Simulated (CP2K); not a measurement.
# SiHSClF (SMILES F[SiH]([S])Cl): PM6

What is the energy change on altering one bond length of SiHSClF at PM6? 

Program for the calculation: CP2K 2026.2.

### 1 The system as given

SiHSClF has 5 atoms, charge 0, and is taken as a doublet. As SMILES, `F[SiH]([S])Cl`. The coordinates come from a PBE0-D4/def2-TZVP relaxation.

Bond lengths: F1–Si2 1.586 Å, Si2–S3 2.101 Å, Si2–Cl4 2.036 Å, Si2–H5 1.473 Å. Angles: F1–Si2–S3 112.6°, F1–Si2–Cl4 108.5°, S3–Si2–Cl4 104.7°, F1–Si2–H5 106.8°, S3–Si2–H5 113.2°, Cl4–Si2–H5 111.1°.

### 2 A single-point energy at PM6

The input, molecule.inp:

```
&GLOBAL
   PROJECT_NAME molecule
   RUN_TYPE ENERGY
   PRINT_LEVEL MEDIUM
&END GLOBAL

&FORCE_EVAL
   METHOD QUICKSTEP
   &DFT
      CHARGE 0
      MULTIPLICITY 2
      UKS T
      &QS
         METHOD PM6
         EPS_DEFAULT 1.0E-10
         &SE
            &COULOMB
               CUTOFF [angstrom] 50
               RC_RANGE [angstrom] 0
            &END COULOMB
            &EXCHANGE
               CUTOFF [angstrom] 50
               RC_RANGE [angstrom] 0
            &END EXCHANGE
         &END SE
      &END QS
      # cluster boundary conditions
      &POISSON
         PERIODIC NONE
         POISSON_SOLVER ANALYTIC
      &END POISSON
      &SCF
         SCF_GUESS ATOMIC
         EPS_SCF 1.0E-06
         MAX_SCF 30
         &OT ON
            MINIMIZER CG
            PRECONDITIONER FULL_ALL
         &END OT
         &OUTER_SCF
            EPS_SCF 1.0E-06
            MAX_SCF 5
         &END OUTER_SCF
      &END SCF
      # extra output
      &PRINT
         &MOMENTS
            PERIODIC F
            REFERENCE COM
            MAX_MOMENT 1
         &END MOMENTS
         &MO_CUBES
            NLUMO 5
            NHOMO -1
            WRITE_CUBE F
         &END MO_CUBES
         &HIRSHFELD OFF
         &END HIRSHFELD
      &END PRINT
   &END DFT
   &SUBSYS
      &CELL
         ABC [angstrom] 18.6 19 18.7
         PERIODIC NONE
      &END CELL
      &COORD
         UNIT bohr
         F      0.1205645    -1.4256094     2.7690157
         Si     0.2630499    -0.0978878     0.0848487
         S     -1.1158833     3.6248727     0.1508001
         Cl    -2.0824782    -1.9668270    -2.3245521
         H      2.9090444    -0.2736323    -0.7585361
      &END COORD
      &TOPOLOGY
         &CENTER_COORDINATES
         &END CENTER_COORDINATES
      &END TOPOLOGY
   &END SUBSYS
&END FORCE_EVAL
```

Run with:

```console
OMP_NUM_THREADS=1 cp2k.psmp -i molecule.inp -o molecule.out
```

Standard output:

```text
CP2K| version string:                                       CP2K version 2026.2
[...]
 GLOBAL| Method name                                                        CP2K
[...]
 GLOBAL| Run type                                                         ENERGY
[...]
                             - Atoms:                                          5
[...]
                             - Spherical basis functions:                     32
[...]
 Number of electrons:                                                         13
[...]
     1 OT CG       0.15E+00    0.0     0.18437747       -32.9998299275 -3.30E+01
[...]
     1 OT CG       0.15E+00    0.0     0.00000092       -36.3553562107 -7.77E-10
  *** SCF run converged in     1 steps ***
  Core-core repulsion energy [eV]:                           1122.29481297607867
  Core Hamiltonian energy [eV]:                             -1600.89426462109441
  Two-electron integral energy [eV]:                        -1021.36020289380326
  Electronic energy [eV]:                                   -2111.57436606799638
  Total energy [eV]:                                         -989.27955309191725
  Atomic reference energy [eV]:                               984.40044570602436
  Heat of formation [kcal/mol]:                              -112.51489816388860
[...]
 SE_DIPOLE| Moment [Debye]         -0.82438988      -0.54066719       0.50448238
 SE_DIPOLE| Derivative [a.u.]       0.00000000       0.00000000       0.00000000
 *** WARNING in qs_scf_post_se.F:140 :: Printing of MO cube files not ***
 *** implemented for Semi-Empirical method.                           ***
 ENERGY| Total FORCE_EVAL ( QS ) energy [hartree]            -36.355356210726519
[...]
```

It took 1.5 s on 1 thread of Arm Neoverse V1, shared host.

### 3 The distorted shape at the same level

The input, run.inp:

```
&GLOBAL
 PROJECT_NAME run
 RUN_TYPE ENERGY
 PRINT_LEVEL MEDIUM
&END GLOBAL

&FORCE_EVAL
 METHOD QS
 &DFT
  CHARGE 0
  MULTIPLICITY 2
  LSD T
  # Quickstep
  &QS
   METHOD PM6
   EPS_DEFAULT 1.0E-10
   &SE
    &COULOMB
     CUTOFF [angstrom] 50
     RC_RANGE [angstrom] 0
    &END COULOMB
    &EXCHANGE
     CUTOFF [angstrom] 50
     RC_RANGE [angstrom] 0
    &END EXCHANGE
   &END SE
  &END QS
  # no periodic images
  &POISSON
   PERIODIC NONE
   POISSON_SOLVER ANALYTIC
  &END POISSON
  &SCF
   SCF_GUESS ATOMIC
   EPS_SCF 1.0E-06
   MAX_SCF 30
   &OT ON
    MINIMIZER CG
    PRECONDITIONER FULL_ALL
   &END OT
   &OUTER_SCF
    EPS_SCF 1.0E-06
    MAX_SCF 5
   &END OUTER_SCF
  &END SCF
  # extra output
  &PRINT
   &MOMENTS
    PERIODIC F
    REFERENCE COM
    MAX_MOMENT 1
   &END MOMENTS
   &MO_CUBES
    NLUMO 5
    NHOMO -1
    WRITE_CUBE F
   &END MO_CUBES
   &HIRSHFELD OFF
   &END HIRSHFELD
  &END PRINT
 &END DFT
 &SUBSYS
  &CELL
   ABC [angstrom] 18.6 19.1 19.5
   PERIODIC NONE
  &END CELL
  &COORD
   UNIT bohr
   F      0.0350771    -2.2222064     4.3794441
   Si     0.2630499    -0.0978878     0.0848487
   S     -1.1158833     3.6248727     0.1508001
   Cl    -2.0824782    -1.9668270    -2.3245521
   H      2.9090444    -0.2736323    -0.7585361
  &END COORD
  &TOPOLOGY
   &CENTER_COORDINATES
   &END CENTER_COORDINATES
  &END TOPOLOGY
 &END SUBSYS
&END FORCE_EVAL
```

Run with:

```console
OMP_NUM_THREADS=1 cp2k.psmp -i run.inp -o run.out
```

Standard output:

```text
CP2K| version string:                                       CP2K version 2026.2
[...]
 GLOBAL| Method name                                                        CP2K
[...]
 GLOBAL| Run type                                                         ENERGY
[...]
                             - Atoms:                                          5
[...]
                             - Spherical basis functions:                     32
[...]
 Number of electrons:                                                         13
[...]
     1 OT CG       0.15E+00    0.0     0.18313238       -33.1694292072 -3.32E+01
[...]
    21 OT CG       0.98E+00    0.0     0.00000059       -36.2003744680 -6.14E-10
  *** SCF run converged in    21 steps ***
  Core-core repulsion energy [eV]:                           1000.34171406460462
  Core Hamiltonian energy [eV]:                             -1614.88564089453735
  Two-electron integral energy [eV]:                         -741.03671714158259
  Electronic energy [eV]:                                   -1985.40399946532875
  Total energy [eV]:                                         -985.06228540072391
  Atomic reference energy [eV]:                               984.40044570602436
  Heat of formation [kcal/mol]:                               -15.26238714590259
[...]
 SE_DIPOLE| Moment [Debye]         -0.85359334      -3.18746934       5.14369389
 SE_DIPOLE| Derivative [a.u.]       0.00000000       0.00000000       0.00000000
 *** WARNING in qs_scf_post_se.F:140 :: Printing of MO cube files not ***
 *** implemented for Semi-Empirical method.                           ***
 ENERGY| Total FORCE_EVAL ( QS ) energy [hartree]            -36.200374468032926
[...]
```

It took 1.8 s on 1 thread of Arm Neoverse V1, shared host.

### 4 Outcome

Level: PM6.

```
                                                          quantity            value
                                         first shape: total energy     -36.35536 Eh
                                        first shape: dipole moment           1.11 D
                                    first shape: heat of formation  -112.5 kcal/mol
                                     distorted shape: total energy     -36.20037 Eh
                                    distorted shape: dipole moment           6.11 D
                                distorted shape: heat of formation   -15.3 kcal/mol
energy change with the F1–Si2 bond stretched from 1.586 to 2.538 Å         4.217 eV
```

With the F1–Si2 bond stretched from 1.586 to 2.538 Å the energy rises by 4.22 eV (407 kJ/mol). The first shape isn't relaxed at this level, so the change isn't measured from a minimum.
